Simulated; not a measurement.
# CH8OSi2: molecular dynamics

Aim: follow the molecule's vibrations and see whether its bonds hold. The start is relaxed first. Runs: 250 steps of 0.5 fs at constant energy, with velocities drawn for 300 K; 250 steps of 0.5 fs at constant energy, with velocities drawn for 2000 K. SMILES of the start: C[SiH2]O[SiH3].

Program: an electronic-structure code. Level of theory: RKS r2SCAN/STO-3G. These are calculated values, not measurements.

**1. The system as given**

Bond lengths: Si1–O2 1.680 Å, O2–Si3 1.680 Å, Si3–H4 1.460 Å, Si3–H5 1.460 Å, Si3–H6 1.460 Å, Si1–H7 1.460 Å, Si1–C8 1.869 Å, C8–H9 1.110 Å, C8–H10 1.110 Å, C8–H11 1.110 Å, Si1–H12 1.459 Å. Angles (14 of 19 angles, heavy atoms first): Si1–O2–Si3 125.0°, O2–Si1–C8 109.5°, O2–Si1–H7 109.5°, O2–Si1–H12 109.5°, H7–Si1–C8 109.5°, C8–Si1–H12 109.5°, O2–Si3–H4 109.5°, O2–Si3–H5 109.5°, O2–Si3–H6 109.5°, Si1–C8–H9 109.5°, Si1–C8–H10 109.5°, Si1–C8–H11 109.5°, H7–Si1–H12 109.5°, H4–Si3–H5 109.4°.

Structure file:

```xyz
12

Si    0.0000    0.0000    0.0000
O     0.0000    0.0000    1.6800
Si   -1.3147   -0.4067    2.6436
H    -2.2390   -1.2403    1.8804
H    -0.8506   -1.1432    3.8157
H    -1.9987    0.8095    3.0733
H     1.3768    0.0000   -0.4862
C    -0.8808    1.5259   -0.6227
H    -1.9334    1.2723   -0.8671
H    -0.8624    2.3106    0.1622
H    -0.3704    1.9025   -1.5336
H    -0.6877   -1.1914   -0.4862
```

**2. Relaxing the start**

input.yaml

```yaml
crystal:
  periodic: [false, false, false]
  atoms:
    - { symbol: Si, position_ang: [0.0, 0.0, 0.0] }
    - { symbol: O, position_ang: [0.0, 0.0, 1.68] }
    - { symbol: Si, position_ang: [-1.3147, -0.4067, 2.6436] }
    - { symbol: H, position_ang: [-2.239, -1.2403, 1.8804] }
    - { symbol: H, position_ang: [-0.8506, -1.1432, 3.8157] }
    - { symbol: H, position_ang: [-1.9987, 0.8095, 3.0733] }
    - { symbol: H, position_ang: [1.3768, 0.0, -0.4862] }
    - { symbol: C, position_ang: [-0.8808, 1.5259, -0.6227] }
    - { symbol: H, position_ang: [-1.9334, 1.2723, -0.8671] }
    - { symbol: H, position_ang: [-0.8624, 2.3106, 0.1622] }
    - { symbol: H, position_ang: [-0.3704, 1.9025, -1.5336] }
    - { symbol: H, position_ang: [-0.6877, -1.1914, -0.4862] }
basis:
  gaussian: { orbitals: STO-3G }
hamiltonian:
  xc: r2scan
relax:
  f_tol: 0.02
  max_steps: 40
```

On the command line:

```bash
> dft run input.yaml --threads 1 --pin off --max-ram 2048MiB --backend cpu --events-out ev --progress --plain --runs-dir out
```

Standard output (excerpt; [...] marks lines left out):

```text
Warning: RAYON_NUM_THREADS=1 ignored (pool sized by the plan → 1); use --threads N
[...]
Functional definition: r2SCAN
[...]
489 factors; integrals over basis functions are off by at most 1.1e-5 eV
[...]
mean field -18744.35087221 eV, -688.8421891764 hartree, gradient 5.4e-5 eV, S^2 0.000000; 0 other end points of the search recorded, 0 dependent functions left out
[...]
reference -18744.35087940 eV, -688.8421894406 hartree; 25, 25 occupied and 11, 11 virtual orbitals, 489 factors
relax step   1: F+E_penalty+E_count = -18744.35087221 eV  Δ(F+E_penalty+E_count) = +0.000e0 eV  max|allowed force component| = 8.623e-1 eV/Å  Δτ_max = 0.0000 Å  (20 SCF iters, accepted)
[...]
relax step   4: F+E_penalty+E_count = -18744.50386605 eV  Δ(F+E_penalty+E_count) = -3.386e-2 eV  max|allowed force component| = 7.797e-2 eV/Å  Δτ_max = 0.2000 Å  (23 SCF iters, accepted)
[...]
relax step   7: F+E_penalty+E_count = -18744.52635999 eV  Δ(F+E_penalty+E_count) = -7.000e-4 eV  max|allowed force component| = 1.184e-2 eV/Å  Δτ_max = 0.0304 Å  (24 SCF iters, accepted)
[...]
relax step  10: F+E_penalty+E_count = -18744.52707661 eV  Δ(F+E_penalty+E_count) = -1.829e-4 eV  max|allowed force component| = 2.861e-2 eV/Å  Δτ_max = 0.0439 Å  (24 SCF iters, accepted)
[...]
relax step  11: F+E_penalty+E_count = -18744.52716874 eV  Δ(F+E_penalty+E_count) = -9.213e-5 eV  max|allowed force component| = 2.012e-2 eV/Å  Δτ_max = 0.0160 Å  (18 SCF iters, accepted)
[...]
490 factors; integrals over basis functions are off by at most 1.6e-5 eV
[...]
mean field -18744.52720591 eV, -688.8486693202 hartree, gradient 1.4e-5 eV, S^2 0.000000; 1 other end points of the search recorded, 0 dependent functions left out
[...]
reference -18744.52721303 eV, -688.8486695819 hartree; 25, 25 occupied and 11, 11 virtual orbitals, 490 factors
Total energy: -18744.52721303 eV, -688.8486695819 hartree
Atom 0 at     0.037245    -0.020808     0.018245 Å, force     0.002289     0.006480    -0.004913 eV/Å
Atom 1 at     0.138663    -0.247338     1.700926 Å, force     0.001437    -0.000459    -0.000142 eV/Å
Atom 2 at    -1.344422    -0.450939     2.510282 Å, force    -0.001288     0.000916     0.002031 eV/Å
Atom 3 at    -2.144272    -1.524043     1.941717 Å, force    -0.000409     0.001505    -0.000291 eV/Å
Atom 4 at    -1.015179    -0.774559     3.880750 Å, force     0.000734    -0.000489     0.001657 eV/Å
Atom 5 at    -2.156113     0.754822     2.495106 Å, force    -0.000454    -0.001797    -0.002279 eV/Å
Atom 6 at     1.407634     0.058182    -0.441730 Å, force     0.000076    -0.003401     0.000688 eV/Å
Atom 7 at    -0.874922     1.548960    -0.469087 Å, force     0.000197    -0.005185     0.000375 eV/Å
Atom 8 at    -1.942749     1.496495    -0.231934 Å, force    -0.004782     0.001652     0.000391 eV/Å
Atom 9 at    -0.463149     2.429213     0.036115 Å, force     0.000877     0.000552     0.001793 eV/Å
Atom 10 at    -0.785095     1.714821    -1.548589 Å, force     0.000932    -0.000501     0.000222 eV/Å
Atom 11 at    -0.618541    -1.145605    -0.632401 Å, force     0.000392     0.000727     0.000468 eV/Å
Dipole moment:    -0.128242     0.031071    -0.086238 e Å
```

It took 47 s on 1 thread of Arm Neoverse V1, shared host; peak memory 0.14 GiB.

The steps of the relaxation:

| step | energy from step 1 (eV) | largest force component (eV/Å) |
| --- | --- | --- |
| 1 | 0.0000 | 0.8623 |
| 2 | -0.1011 | 0.4455 |
| 3 | -0.1191 | 0.2718 |
| 4 | -0.1530 | 0.0780 |
| 5 | -0.1608 | 0.3804 |
| 6 | -0.1748 | 0.0574 |
| 7 | -0.1755 | 0.0118 |
| 8 | -0.1758 | 0.0268 |
| 9 | -0.1760 | 0.0262 |
| 10 | -0.1762 | 0.0286 |
| 11 | -0.1763 | 0.0201 |
| 12 | -0.1763 | 0.0065 |

Step 1 is the start.

After: Bond lengths: Si1–O2 1.701 Å, O2–Si3 1.702 Å, Si3–H4 1.454 Å, Si3–H5 1.446 Å, Si3–H6 1.454 Å, Si1–H7 1.448 Å, Si1–C8 1.880 Å, C8–H9 1.095 Å, C8–H10 1.095 Å, C8–H11 1.096 Å, Si1–H12 1.456 Å. Angles (14 of 19 angles, heavy atoms first): Si1–O2–Si3 115.8°, O2–Si1–C8 113.4°, O2–Si1–H7 105.4°, O2–Si1–H12 111.5°, H7–Si1–C8 109.4°, C8–Si1–H12 108.1°, O2–Si3–H4 112.4°, O2–Si3–H5 106.2°, O2–Si3–H6 112.5°, Si1–C8–H9 112.1°, Si1–C8–H10 111.7°, Si1–C8–H11 110.0°, H7–Si1–H12 109.1°, H4–Si3–H5 109.3°.

**3. Run 1**

250 steps of 0.5 fs at constant energy, with velocities drawn for 300 K, from the relaxed start.

input.yaml

```yaml
crystal:
  periodic: [false, false, false]
  atoms:
    - { symbol: Si, position_ang: [0.037245, -0.020808, 0.018245] }
    - { symbol: O, position_ang: [0.138663, -0.247338, 1.700926] }
    - { symbol: Si, position_ang: [-1.344422, -0.450939, 2.510282] }
    - { symbol: H, position_ang: [-2.144272, -1.524043, 1.941717] }
    - { symbol: H, position_ang: [-1.015179, -0.774559, 3.88075] }
    - { symbol: H, position_ang: [-2.156113, 0.754822, 2.495106] }
    - { symbol: H, position_ang: [1.407634, 0.058182, -0.44173] }
    - { symbol: C, position_ang: [-0.874922, 1.54896, -0.469087] }
    - { symbol: H, position_ang: [-1.942749, 1.496495, -0.231934] }
    - { symbol: H, position_ang: [-0.463149, 2.429213, 0.036115] }
    - { symbol: H, position_ang: [-0.785095, 1.714821, -1.548589] }
    - { symbol: H, position_ang: [-0.618541, -1.145605, -0.632401] }
basis:
  gaussian: { orbitals: STO-3G }
hamiltonian:
  xc: r2scan
md:
  timestep: 0.5
  n_steps: 250
  ensemble: nve
  temperature: 300.0
  initial_velocities: maxwell_boltzmann
  seed: 306926
```

On the command line:

```bash
> dft run input.yaml --threads 1 --pin off --max-ram 2048MiB --backend cpu --events-out ev --progress --plain --runs-dir out
```

Standard output (excerpt; [...] marks lines left out):

```text
Warning: RAYON_NUM_THREADS=1 ignored (pool sized by the plan → 1); use --threads N
[...]
[... 1 set-up line as earlier in the session ...]
[...]
491 factors; integrals over basis functions are off by at most 1.5e-5 eV
[...]
mean field -18744.52721701 eV, -688.8486697283 hartree, gradient 1.5e-5 eV, S^2 0.000000; 0 other end points of the search recorded, 0 dependent functions left out
[...]
reference -18744.52722412 eV, -688.8486699894 hartree; 25, 25 occupied and 11, 11 virtual orbitals, 491 factors
md step     0: t =     0.00 fs  T =   300.0 K  F+E_penalty+E_count = -18744.52721701 eV  E_kin = 0.387780 eV  conserved = -18744.13943702 eV  (22 SCF iters)
[...]
md step    18: t =     9.00 fs  T =    87.7 K  F+E_penalty+E_count = -18744.25107769 eV  E_kin = 0.113361 eV  conserved = -18744.13771712 eV  (18 SCF iters)
[...]
md step    36: t =    18.00 fs  T =   195.2 K  F+E_penalty+E_count = -18744.39073690 eV  E_kin = 0.252271 eV  conserved = -18744.13846612 eV  (19 SCF iters)
[...]
md step    54: t =    27.00 fs  T =   155.3 K  F+E_penalty+E_count = -18744.33911874 eV  E_kin = 0.200800 eV  conserved = -18744.13831904 eV  (24 SCF iters)
[...]
md step    72: t =    36.00 fs  T =   100.3 K  F+E_penalty+E_count = -18744.26727048 eV  E_kin = 0.129688 eV  conserved = -18744.13758245 eV  (18 SCF iters)
md step    73: t =    36.50 fs  T =   115.6 K  F+E_penalty+E_count = -18744.28743727 eV  E_kin = 0.149464 eV  conserved = -18744.13797310 eV  (18 SCF iters)
md step    74: t =    37.00 fs  T =   134.8 K  F+E_penalty+E_count = -18744.31263149 eV  E_kin = 0.174201 eV  conserved = -18744.13842999 eV  (18 SCF iters)
```

**4. The log goes on: dynamics from the start**

The log, continued (excerpt; [...] marks lines left out):

```text
md step    75: t =    37.50 fs  T =   152.3 K  F+E_penalty+E_count = -18744.33564931 eV  E_kin = 0.196839 eV  conserved = -18744.13881002 eV  (19 SCF iters)
[...]
md step    99: t =    49.50 fs  T =   169.1 K  F+E_penalty+E_count = -18744.35686468 eV  E_kin = 0.218532 eV  conserved = -18744.13833266 eV  (25 SCF iters)
[...]
md step   123: t =    61.50 fs  T =   167.2 K  F+E_penalty+E_count = -18744.35393012 eV  E_kin = 0.216074 eV  conserved = -18744.13785620 eV  (18 SCF iters)
[...]
md step   147: t =    73.50 fs  T =    76.9 K  F+E_penalty+E_count = -18744.23676962 eV  E_kin = 0.099366 eV  conserved = -18744.13740348 eV  (18 SCF iters)
[...]
md step   171: t =    85.50 fs  T =   141.9 K  F+E_penalty+E_count = -18744.32150822 eV  E_kin = 0.183370 eV  conserved = -18744.13813775 eV  (19 SCF iters)
md step   172: t =    86.00 fs  T =   132.9 K  F+E_penalty+E_count = -18744.30967257 eV  E_kin = 0.171773 eV  conserved = -18744.13789959 eV  (19 SCF iters)
md step   173: t =    86.50 fs  T =   128.8 K  F+E_penalty+E_count = -18744.30424567 eV  E_kin = 0.166495 eV  conserved = -18744.13775073 eV  (19 SCF iters)
```

**5. The log goes on: dynamics from the start**

The log, continued (excerpt; [...] marks lines left out):

```text
md step   174: t =    87.00 fs  T =   131.3 K  F+E_penalty+E_count = -18744.30754055 eV  E_kin = 0.169774 eV  conserved = -18744.13776654 eV  (19 SCF iters)
[...]
md step   193: t =    96.50 fs  T =   168.3 K  F+E_penalty+E_count = -18744.35623509 eV  E_kin = 0.217489 eV  conserved = -18744.13874597 eV  (26 SCF iters)
[...]
md step   212: t =   106.00 fs  T =   134.3 K  F+E_penalty+E_count = -18744.31155631 eV  E_kin = 0.173659 eV  conserved = -18744.13789749 eV  (19 SCF iters)
[...]
md step   231: t =   115.50 fs  T =   171.5 K  F+E_penalty+E_count = -18744.36048786 eV  E_kin = 0.221737 eV  conserved = -18744.13875104 eV  (26 SCF iters)
[...]
md step   249: t =   124.50 fs  T =   145.4 K  F+E_penalty+E_count = -18744.32609755 eV  E_kin = 0.187996 eV  conserved = -18744.13810112 eV  (18 SCF iters)
[...]
Atom 2 at    -1.323770    -0.569403     2.585984 Å, force     0.066135     0.881091    -0.740195 eV/Å
Atom 3 at    -1.701011    -1.944334     2.393323 Å, force    -0.159264    -0.339212    -0.213636 eV/Å
Atom 4 at    -0.973956    -0.425667     3.974228 Å, force    -0.042622     0.186004     0.198168 eV/Å
Atom 5 at    -2.440592     0.308560     2.187589 Å, force     0.160192    -0.426638     0.403284 eV/Å
Atom 6 at     1.333799    -0.093493    -0.380967 Å, force     0.492164    -0.008681    -0.383614 eV/Å
Atom 7 at    -0.701972     1.642205    -0.580950 Å, force     0.927777    -0.476297    -0.727049 eV/Å
Atom 8 at    -1.679683     1.938620    -0.234834 Å, force    -0.649480    -0.083319     0.183003 eV/Å
Atom 9 at     0.007262     2.418689    -0.281804 Å, force    -0.008541     0.146702    -0.118838 eV/Å
Atom 10 at    -0.701873     1.575550    -1.683789 Å, force    -0.183299     0.434149     0.308493 eV/Å
Atom 11 at    -0.726777    -1.061652    -0.611057 Å, force    -1.013608    -1.342198    -0.720110 eV/Å
Dipole moment:    -0.160822    -0.038816    -0.090940 e Å
```

Run time: 15 min. Hardware: 1 thread of Arm Neoverse V1, shared host; peak memory 0.12 GiB.

**6. The trajectory**

One step in 10; energies are changes from step 0:

```
time (fs)  T (K)  potential energy change (meV/atom)  total energy change (meV/atom)
      0.0    300                                 0.0                            0.00
      5.0    150                                16.2                            0.10
     10.0     82                                23.7                            0.16
     15.0    152                                16.0                            0.12
     20.0    212                                 9.5                            0.03
     25.0    160                                15.2                            0.05
     30.0    151                                16.2                            0.12
     35.0     97                                22.0                            0.17
     40.0    133                                18.1                            0.11
     45.0    200                                10.8                            0.05
     50.0    177                                13.3                            0.06
     55.0     87                                23.1                            0.15
     60.0    163                                14.9                            0.12
     65.0    205                                10.3                            0.07
     70.0    153                                15.9                            0.06
     75.0    130                                18.4                            0.10
     80.0    146                                16.7                            0.13
     85.0    153                                15.9                            0.09
     90.0    169                                14.2                            0.05
     95.0    153                                15.9                            0.07
    100.0    101                                21.5                            0.13
    105.0    123                                19.1                            0.12
    110.0    188                                12.2                            0.07
    115.0    177                                13.3                            0.05
    120.0    102                                21.5                            0.12
    125.0    148                                16.5                            0.12
```

time (fs), T (K) and a bar:
```
      0.0        300 ##############################
      5.5        157 ###########
     11.0        113 #####
     16.5        145 #########
     21.5        137 ########
     27.0        155 ###########
     32.5        187 ###############
     38.0        164 ############
     43.5        161 ###########
     49.0        160 ###########
     54.5         77 
     60.0        163 ############
     65.0        205 #################
     70.5        150 ##########
     76.0        179 ##############
     81.5        153 ##########
     87.0        131 #######
     92.5         98 ###
     98.0        136 ########
    103.5        130 #######
    108.5        200 #################
    114.0        169 ############
    119.5         98 ###
    125.0        148 #########
```

Maxima of the velocity power spectrum (cm⁻¹, relative height; resolution about 530 cm⁻¹): 1000 (100), 1730 (26), 2600 (81).

**7. Positions and forces**

Extended XYZ, with forces in eV/Å:

```xyz
12
time_fs=15.5 T=143 dE=0.2046
Si    0.026   -0.062    0.010    0.382    0.209   -1.284
O     0.123   -0.167    1.702   -0.105   -0.082   -0.071
Si   -1.345   -0.464    2.512    0.170   -1.333   -0.186
H    -2.072   -1.617    1.923    0.317    0.584    0.272
H    -0.934   -0.803    3.851   -0.081   -0.021    0.182
H    -2.259    0.632    2.583   -0.291    0.578   -0.114
H     1.437    0.083   -0.477   -1.068   -0.264    0.441
C    -0.852    1.586   -0.458   -0.042   -1.097    0.032
H    -1.931    1.594   -0.216    0.528    0.190    0.271
H    -0.305    2.394    0.039   -0.379    0.157    0.230
H    -0.789    1.786   -1.526    0.159   -0.104   -0.408
H    -0.589   -1.287   -0.646    0.410    1.182    0.636
12
time_fs=31.0 T=177 dE=0.1600
Si    0.011   -0.037   -0.005    0.342   -1.993    0.286
O     0.100   -0.102    1.698    0.228   -0.469    0.122
Si   -1.335   -0.497    2.525   -0.148   -0.022   -0.449
H    -2.052   -1.628    1.922    0.188    0.222    0.181
H    -1.040   -0.802    3.916    0.101    0.098   -0.233
H    -2.209    0.658    2.447   -0.250   -0.013    0.209
H     1.410   -0.145   -0.453   -0.590    0.178    0.037
C    -0.794    1.538   -0.452    0.066    1.296   -1.273
H    -1.838    1.526   -0.155   -0.324    0.211    0.290
H    -0.272    2.374    0.035   -0.339   -0.030    0.012
H    -0.789    1.753   -1.540    0.114   -0.223    0.469
H    -0.791   -1.171   -0.578    0.611    0.745    0.349
12
time_fs=47.0 T=173 dE=0.1657
Si    0.005   -0.060    0.021   -1.005    1.979    0.361
O     0.105   -0.096    1.712    0.104   -0.193    0.052
Si   -1.334   -0.510    2.514   -0.102    0.917    0.979
H    -1.953   -1.686    1.994   -0.234   -0.593   -0.299
H    -0.906   -0.742    3.886   -0.160   -0.034   -0.199
H    -2.386    0.536    2.561    0.624   -0.371   -0.218
H     1.286   -0.192   -0.545    1.135   -0.082   -0.260
C    -0.780    1.603   -0.502   -0.168   -0.503    0.365
H    -1.829    1.651   -0.182   -0.037   -0.203   -0.148
H    -0.323    2.491   -0.065    0.472   -0.029    0.057
H    -0.761    1.713   -1.585    0.000    0.048   -0.286
H    -0.830   -1.069   -0.504   -0.629   -0.936   -0.403
12
time_fs=62.5 T=197 dE=0.1343
Si   -0.036   -0.031    0.025    0.544    1.038    1.092
O     0.123   -0.118    1.728   -0.288    0.134   -0.115
Si   -1.328   -0.526    2.529    0.088    0.257   -0.180
H    -1.839   -1.770    2.002   -0.273   -0.142   -0.041
H    -0.960   -0.731    3.904   -0.070    0.090    0.255
H    -2.373    0.504    2.414    0.278   -0.302    0.074
H     1.324   -0.127   -0.411    0.356    0.045   -0.391
C    -0.761    1.609   -0.563   -0.096    0.122    0.895
H    -1.797    1.812   -0.223    0.351   -0.470   -0.514
H    -0.172    2.420   -0.103    0.102   -0.102   -0.470
H    -0.681    1.656   -1.654   -0.203    0.303    0.041
H    -0.758   -1.135   -0.456   -0.790   -0.974   -0.645
12
time_fs=78.0 T=184 dE=0.1509
Si   -0.055   -0.001    0.041    1.171   -0.688   -1.003
O     0.117   -0.132    1.730    0.076   -0.188    0.012
Si   -1.315   -0.552    2.548   -0.616   -0.438   -0.490
H    -1.926   -1.817    2.083    0.444    0.419    0.238
H    -1.106   -0.591    3.970    0.331   -0.108    0.148
H    -2.302    0.458    2.295   -0.440    0.357   -0.018
H     1.323   -0.048   -0.517   -0.754   -0.210    0.506
C    -0.722    1.608   -0.603    0.188    0.069   -0.341
H    -1.744    1.769   -0.307   -0.808    0.225    0.138
H    -0.137    2.463   -0.261    0.109    0.118   -0.016
H    -0.688    1.581   -1.706    0.002    0.083    0.349
H    -0.848   -1.082   -0.592    0.297    0.360    0.478
12
time_fs=94.0 T=122 dE=0.2317
Si   -0.029    0.008    0.040   -0.966   -1.268   -0.774
O     0.106   -0.159    1.728   -0.220    0.372   -0.196
Si   -1.334   -0.555    2.556    0.974   -0.670    0.487
H    -1.752   -1.928    2.254   -0.084    0.379   -0.069
H    -0.863   -0.547    3.936   -0.461    0.121   -0.121
H    -2.438    0.350    2.346   -0.197    0.170   -0.022
H     1.326   -0.279   -0.463   -0.542    0.377    0.055
C    -0.732    1.652   -0.632    0.001   -0.306   -0.393
H    -1.795    1.826   -0.376    0.591    0.039    0.413
H    -0.110    2.523   -0.395   -0.258    0.026    0.418
H    -0.738    1.619   -1.730    0.171   -0.316   -0.078
H    -0.978   -1.082   -0.455    0.991    1.076    0.279
12
time_fs=109.5 T=198 dE=0.1325
Si   -0.035    0.009    0.021   -0.692   -0.385   -0.164
O     0.075   -0.143    1.712    0.171    0.260    0.024
Si   -1.321   -0.566    2.582   -0.718    1.012   -0.055
H    -1.744   -1.891    2.251   -0.078   -0.653   -0.001
H    -1.068   -0.431    4.009    0.249   -0.156   -0.272
H    -2.492    0.292    2.307    0.509   -0.205   -0.026
H     1.278   -0.127   -0.504    0.751   -0.211   -0.058
C    -0.694    1.634   -0.629   -0.612    0.152    0.314
H    -1.728    1.764   -0.269    0.369    0.454    0.125
H    -0.060    2.488   -0.356   -0.336   -0.027    0.179
H    -0.779    1.638   -1.717    0.243   -0.276   -0.210
H    -0.887   -1.027   -0.563    0.142    0.036    0.144
12
time_fs=125.0 T=148 dE=0.1984
Si   -0.040   -0.017   -0.003    0.542    1.394    1.675
O     0.056   -0.098    1.698   -0.131   -0.366    0.136
Si   -1.324   -0.569    2.586    0.066    0.881   -0.740
H    -1.701   -1.944    2.393   -0.159   -0.339   -0.214
H    -0.974   -0.426    3.974   -0.043    0.186    0.198
H    -2.441    0.309    2.188    0.160   -0.427    0.403
H     1.334   -0.093   -0.381    0.492   -0.009   -0.384
C    -0.702    1.642   -0.581    0.928   -0.476   -0.727
H    -1.680    1.939   -0.235   -0.649   -0.083    0.183
H     0.007    2.419   -0.282   -0.009    0.147   -0.119
H    -0.702    1.576   -1.684   -0.183    0.434    0.308
H    -0.727   -1.062   -0.611   -1.014   -1.342   -0.720
```

Reading of run 1. The temperature starts at 300 K and averages 147 K in the second half, where it ranges from 77 to 222 K; a mean near half the start is what vibrations about a minimum give, since they share energy equally between motion and strain. The total energy strays from its start by at most 0.18 meV/atom, 1.1 % of the mean kinetic energy, so a step of 0.5 fs is short enough over this time. The bonding pattern survives the run.

(Continued in part 2 of 2.)
